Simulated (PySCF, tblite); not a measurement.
# C₂H₈BrFSi₂: geometry, infrared bands and NMR shifts

Aim: predict the infrared bands and NMR shifts of C₂H₈BrFSi₂ (`F[SiH2][C@H]([SiH3])CBr`).

Computed with tblite 0.8.0 and PySCF 2.14.0, with density-fitted response routines of our own, on a single molecule in the gas phase. Atoms are numbered from 0 throughout.

## (1) The molecule as given

14 atoms, charge 0, multiplicity 1; geometry from: force field or distance geometry start.

Bonds of the start (Å): F0–Si1 1.70, Si1–C2 1.84, C2–Si3 1.86, C2–C4 1.51, C4–Br5 1.94, Si1–H6 1.47, Si1–H7 1.47, C2–H8 1.11, Si3–H9 1.47, Si3–H10 1.47, Si3–H11 1.48, C4–H12 1.10, C4–H13 1.12.

## (2) Optimising the geometry with GFN2-xTB

The job: settings as JSON, then the geometry in Å.

```
{"job": {"kind": "relax", "xc": "GFN2-xTB", "basis": "xTB"}, "charge": 0, "multiplicity": 1}
F      1.706800    -2.180500     1.194100
Si     1.368000    -1.013000     0.003700
C     -0.054800     0.038200     0.517700
Si    -1.596000    -0.435200    -0.406800
C      0.216000     1.515000     0.354500
Br     0.617200     1.961200    -1.492200
H      1.062300    -1.763000    -1.220600
H      2.607200    -0.243300    -0.208400
H     -0.227800    -0.124400     1.601400
H     -1.848300     0.609300    -1.406900
H     -2.740600    -0.558600     0.513800
H     -1.370100    -1.694200    -1.155300
H      0.996500     1.850600     1.060600
H     -0.737100     2.037600     0.622300
```

Started as:

```console
> OMP_NUM_THREADS=1 python probes_run.py task.json out
```

This one command runs all jobs of the session in turn.

Standard output:

```text
step      E/eV     max force
  0    -562.77923    2.561
  1    -562.96457    1.064
  2    -563.02523    0.551
  3    -563.04513    0.515
  4    -563.08052    0.386
  5    -563.09077    0.312
  6    -563.10481    0.272
  7    -563.11190    0.228
  8    -563.12117    0.237
  9    -563.12914    0.319
 10    -563.13672    0.301
 11    -563.14176    0.181
 12    -563.14557    0.148
 13    -563.14912    0.162
 14    -563.15248    0.137
 15    -563.15519    0.119
 16    -563.15718    0.116
 17    -563.15880    0.124
 18    -563.16041    0.105
 19    -563.16205    0.109
 20    -563.16348    0.094
 21    -563.16454    0.076
 22    -563.16533    0.094
 23    -563.16606    0.083
 24    -563.16678    0.071
 25    -563.16746    0.063
 26    -563.16817    0.088
 27    -563.16913    0.111
 28    -563.17047    0.128
 29    -563.17189    0.112
 30    -563.17296    0.069
 31    -563.17380    0.078
 32    -563.17477    0.099
 33    -563.17639    0.158
 34    -563.17882    0.178
 35    -563.18155    0.129
 36    -563.18401    0.103
 37    -563.18608    0.109
 38    -563.18826    0.114
 39    -563.19083    0.105
 40    -563.19287    0.177
 41    -563.19399    0.168
 42    -563.19717    0.097
 43    -563.19976    0.091
 44    -563.20332    0.096
 45    -563.20490    0.107
 46    -563.20623    0.097
 47    -563.20731    0.092
 48    -563.20928    0.101
 49    -563.21092    0.096
 50    -563.21261    0.089
 51    -563.21382    0.081
 52    -563.21504    0.106
 53    -563.21648    0.110
 54    -563.21819    0.095
 55    -563.21956    0.121
 56    -563.22055    0.125
 57    -563.22182    0.101
 58    -563.22325    0.083
 59    -563.22450    0.085
 60    -563.22616    0.074
 61    -563.22722    0.061
 62    -563.22773    0.062
 63    -563.22804    0.045
 64    -563.22845    0.057
 65    -563.22895    0.068
 66    -563.22944    0.047
 67    -563.22979    0.055
 68    -563.23005    0.039
 69    -563.23032    0.046
 70    -563.23072    0.073
 71    -563.23126    0.083
 72    -563.23190    0.094
 73    -563.23253    0.056
 74    -563.23302    0.059
 75    -563.23341    0.058
 76    -563.23390    0.073
 77    -563.23491    0.093
 78    -563.23661    0.128
 79    -563.23853    0.129
 80    -563.24001    0.085
 81    -563.24086    0.125
 82    -563.24160    0.136
 83    -563.24269    0.104
 84    -563.24678    0.063
 85    -563.24942    0.084
 86    -563.25108    0.089
 87    -563.25215    0.077
 88    -563.25318    0.090
 89    -563.25418    0.077
 90    -563.25547    0.076
 91    -563.25806    0.093
 92    -563.25998    0.087
 93    -563.26154    0.071
 94    -563.26224    0.064
 95    -563.26295    0.070
 96    -563.26427    0.121
 97    -563.26572    0.143
 98    -563.26865    0.120
 99    -563.27054    0.089
100    -563.27109    0.055
101    -563.27135    0.039
102    -563.27168    0.046
103    -563.27192    0.043
104    -563.27212    0.036
105    -563.27231    0.050
106    -563.27251    0.036
107    -563.27269    0.028
108    -563.27280    0.025
109    -563.27286    0.016
110    -563.27288    0.011
111    -563.27290    0.012
112    -563.27294    0.014
113    -563.27298    0.013
114    -563.27300    0.009
```

Step by step: (not every step is listed)

```csv
step,energy from step 0 (eV),largest force (eV/Å)
0,0.0000,2.5606
1,-0.1853,1.0636
2,-0.2460,0.5508
3,-0.2659,0.5154
4,-0.3013,0.3857
5,-0.3115,0.3120
6,-0.3256,0.2723
7,-0.3327,0.2276
8,-0.3419,0.2372
18,-0.3812,0.1045
28,-0.3912,0.1277
38,-0.4090,0.1136
48,-0.4301,0.1008
58,-0.4440,0.0827
68,-0.4508,0.0391
78,-0.4574,0.1282
88,-0.4740,0.0898
98,-0.4894,0.1196
108,-0.4936,0.0245
109,-0.4936,0.0159
110,-0.4937,0.0107
111,-0.4937,0.0119
112,-0.4937,0.0144
113,-0.4937,0.0126
114,-0.4938,0.0091
```

Close pairs (by a distance rule), those that changed most:

```
   bond  before (Å)  after (Å)  change (Å)
 F0–Si1       1.701      1.611      -0.090
 Si1–C2       1.842      1.902      +0.060
 C2–Si3       1.859      1.917      +0.059
 C4–H13       1.119      1.091      -0.029
Si3–H11       1.482      1.459      -0.023
 Si1–H6       1.468      1.451      -0.017
 Si1–H7       1.474      1.458      -0.017
 C4–H12       1.105      1.091      -0.013
```

The end geometry stands in the next job.

## (3) Harmonic vibrations with GFN2-xTB

The job: settings as JSON, then the geometry in Å.

```
{"job": {"kind": "ir", "xc": "GFN2-xTB", "basis": "xTB"}, "charge": 0, "multiplicity": 1}
F      1.336715    -2.425477     0.383365
Si     1.495676    -0.914428    -0.153292
C     -0.035802     0.009318     0.494530
Si    -1.661750    -0.542887    -0.358445
C      0.154877     1.510982     0.433469
Br     0.453614     2.134051    -1.389581
H      1.555054    -1.020860    -1.599103
H      2.716939    -0.414713     0.465796
H     -0.138962    -0.236170     1.559306
H     -1.540243    -0.409989    -1.807739
H     -2.722695     0.341781     0.137453
H     -1.922201    -1.925726     0.027232
H      1.030346     1.839766     0.996265
H     -0.722247     2.053877     0.788577
```

Standard output:

```text
mode    cm-1     km/mol
  1      37.7      4.49
  2      63.1      2.04
  3      95.1      2.25
  4     131.1      0.94
  5     144.7      4.22
  6     213.8      6.89
  7     271.9      0.70
  8     394.9      5.24
  9     477.6     43.81
 10     516.1     13.12
 11     550.1     84.86
 12     565.8     62.26
 13     577.0      9.03
 14     695.1     47.35
 15     730.8    162.56
 16     761.7    206.75
 17     767.9    395.50
 18     778.0     53.69
 19     782.8    165.08
 20     795.8    191.99
 21     822.7    363.22
 22     937.2      5.10
 23    1058.0     23.08
 24    1073.7     52.22
 25    1188.6     42.28
 26    1191.0     37.69
 27    1281.2     35.80
 28    1463.8      3.75
 29    2238.3    284.25
 30    2300.9    155.13
 31    2312.3    290.53
 32    2316.0    378.06
 33    2377.5    190.08
 34    2895.3     28.91
 35    2962.0     15.08
 36    2976.4     17.01
```

The strongest bands and the atoms that carry them (share of the mass-weighted mode):

```csv
cm⁻¹,km/mol,atoms
762,206.8,"H6 23 %, H7 22 %, H10 17 %, H11 14 %"
768,395.5,"H11 33 %, H10 16 %, C2 13 %"
796,192.0,"H10 31 %, H9 24 %, H11 14 %"
823,363.2,"F0 45 %, Si1 40 %"
2238,284.2,H10 97 %
2312,290.5,"H11 61 %, H7 32 %"
2316,378.1,"H7 57 %, H11 36 %"
2378,190.1,H6 94 %
```

## (4) Nuclear shieldings: PBE0/pcSseg-1

Same as in step 3 but for these lines:

```diff
@@ -1,2 +1,2 @@
-{"job": {"kind": "ir", "xc": "GFN2-xTB", "basis": "xTB"}, "charge": 0, "multiplicity": 1}
+{"job": {"kind": "nmr", "xc": "PBE0", "basis": "pcSseg-1"}, "charge": 0, "multiplicity": 1}
 F      1.336715    -2.425477     0.383365
```

With the program's defaults for keys left out, this is: GIAO PBE0/pcSseg-1 NMR shielding, non-relativistic, gas phase.

Standard output:

```text
coarse grid: 55592 points
cycle   1  E = -3332.9455421675  dE = -9.101e-01  |g| = 8.786e-01  |ddm| = 3.396e+00
cycle   2  E = -3332.8975059624  dE =  4.804e-02  |g| = 8.939e-01  |ddm| = 1.122e+00
cycle   3  E = -3333.0041437000  dE = -1.066e-01  |g| = 2.201e-01  |ddm| = 8.141e-01
cycle   4  E = -3333.0106815141  dE = -6.538e-03  |g| = 3.820e-02  |ddm| = 1.543e-01
cycle   5  E = -3333.0108379604  dE = -1.564e-04  |g| = 1.237e-02  |ddm| = 3.297e-02
cycle   6  E = -3333.0108763553  dE = -3.839e-05  |g| = 2.352e-03  |ddm| = 1.431e-02
cycle   7  E = -3333.0108775079  dE = -1.153e-06  |g| = 1.050e-03  |ddm| = 3.032e-03
final grid: 113928 points
cycle   8  E = -3333.0108627071  dE =  2.891e-07  |g| = 1.524e-03  |ddm| = 2.537e-03
cycle   9  E = -3333.0108619154  dE =  7.917e-07  |g| = 2.307e-03  |ddm| = 3.217e-03
cycle  10  E = -3333.0108633076  dE = -1.392e-06  |g| = 1.432e-04  |ddm| = 2.035e-03
cycle  11  E = -3333.0108633113  dE = -3.750e-09  |g| = 1.326e-05  |ddm| = 1.359e-04
cycle  12  E = -3333.0108633113  dE = -3.365e-11  |g| = 4.415e-06  |ddm| = 1.698e-05
converged SCF energy = -3333.0108633113

GIAO shielding tensors (ppm)
atom      isotropic    diamagn.    paramagn.     s11        s22        s33       span
  0 F      392.513     467.740     -75.226    361.237    391.232    425.071     63.835
  1 Si     339.130     877.252    -538.122    300.306    327.942    389.141     88.835
  2 C      170.905     256.451     -85.546    145.759    165.141    201.813     56.054
  3 Si     415.860     879.883    -464.023    375.775    411.003    460.801     85.026
  4 C      141.067     245.862    -104.795    110.732    146.624    165.846     55.114
  5 Br    2327.264    3124.134    -796.870   1902.273   2163.773   2915.746   1013.473
  6 H       26.309      28.809      -2.500     22.074     27.156     29.697      7.623
  7 H       26.356      28.766      -2.410     22.293     25.793     30.982      8.689
  8 H       30.783      32.347      -1.564     25.958     27.660     38.731     12.773
  9 H       27.182      28.976      -1.793     23.200     27.278     31.069      7.869
 10 H       27.751      29.192      -1.441     24.326     25.532     33.393      9.067
 11 H       27.594      29.163      -1.569     23.608     25.887     33.288      9.679
 12 H       27.582      29.579      -1.997     20.728     27.251     34.768     14.040
 13 H       27.868      29.652      -1.784     21.461     27.077     35.066     13.606
```

It took 28 s on 1 thread of Arm Neoverse V1, shared host; peak memory 0.97 GiB.

The references, computed at this level on geometries of the same kind, shield at (ppm): 1H TMS 31.72, 13C TMS 186.9, 29Si TMS 349.2, 19F CFCl3 170.9, 79Br HBr 2622. Their shielding less the atom's gives the shift. The references are single molecules in the gas phase, so shifts against H2O, NH3, PH3, H3PO4 or CFCl3 are not on the usual liquid scales and can be off by tens of ppm. Atoms listed in one row are averaged.

```
       atoms                           environment  σ (ppm)  δ (ppm)  δ scaled to CDCl3
          C4                  sp3 CH2 bonded to Br    141.1     45.9               28.0
          C2                 sp3 CH bonded to 2 Si    170.9     16.0               13.7
          H6  hydrogen on a silicon bonded to C, F    26.31     5.41                  –
          H7  hydrogen on a silicon bonded to C, F    26.36     5.36                  –
H9, H10, H11     hydrogen on a silicon bonded to C    27.51     4.21                  –
         H12   hydrogen on an sp3 CH2 bonded to Br    27.58     4.13               4.00
         H13   hydrogen on an sp3 CH2 bonded to Br    27.87     3.85               3.73
          H8  hydrogen on an sp3 CH bonded to 2 Si    30.78     0.93               0.99
          F0                 fluorine bonded to Si    392.5   -221.6                  –
         Si1           silicon bonded to C, F, 2 H    339.1     10.0                  –
         Si3              silicon bonded to C, 3 H    415.9    -66.7                  –
         Br5                   bromine bonded to C     2327      295                  –
```

The scaled column applies a straight-line fit of computed shieldings to shifts measured in CDCl3, with any fitted terms for Cl, Br or S neighbours, and one for carbons that bear F (root-mean-square error 0.16 ppm for H, 1.9 ppm for C).

The run also stored atomic charges by several schemes (e):

| atoms | Mulliken | IAO | Hirshfeld | ESP fit |
| --- | --- | --- | --- | --- |
| F0 | -0.43 | -0.54 | -0.21 | -0.31 |
| Si1 | 0.96 | 1.08 | 0.40 | 0.59 |
| C2 | -0.81 | -0.67 | -0.20 | -0.25 |
| Si3 | 0.50 | 0.59 | 0.30 | 0.32 |
| C4 | -0.17 | -0.27 | -0.04 | -0.68 |
| Br5 | -0.18 | -0.07 | -0.02 | -0.04 |

Mayer bond orders: F0–Si1 0.91, Si1–C2 0.86, C2–Si3 0.86, C2–C4 1.00, C4–Br5 0.99.

## (5) Results

| quantity | value |
| --- | --- |
| strongest single infrared mode (GFN2-xTB) | 768 cm⁻¹, 396 km/mol |
| zero-point energy (GFN2-xTB) | 55.4 kcal/mol |
| 13C shifts against TMS (PBE0/pcSseg-1) | 45.9, 16.0 ppm |
| 1H shifts against TMS (PBE0/pcSseg-1, means over atoms taken as alike) | 5.41, 5.36, 4.21, 4.13, 3.85, 0.93 ppm |
| 19F shifts against CFCl3 (PBE0/pcSseg-1) | -221.6 ppm |
| 29Si shifts against TMS (PBE0/pcSseg-1) | 10.0, -66.7 ppm |
| 79Br shifts against HBr (PBE0/pcSseg-1) | 295 ppm |

Over 114 steps the energy fell by 0.494 eV; of the close pairs, F0–Si1 changed most, 1.701 to 1.611 Å. All 36 modes are real, so the xTB geometry is a minimum. The strongest single mode, at 768 cm⁻¹, has its largest shares on H11, H10 and C2 (the list is cut at 3 atoms). GFN2-xTB is a fitted tight-binding method: band positions and strengths are rough. Its intensities can rank the bands wrongly. C4 stands next to heavy halogen, whose spin-orbit shielding this run leaves out, so the computed shift lies too far downfield, most of all for carbon beside Br or I. At PBE0/pcSseg-1: The widest tensor belongs to Br5: span 1013 ppm, with a paramagnetic part of -797 ppm. Spin-orbit coupling is left out, which matters for shieldings and couplings at and beside the heavy atoms.
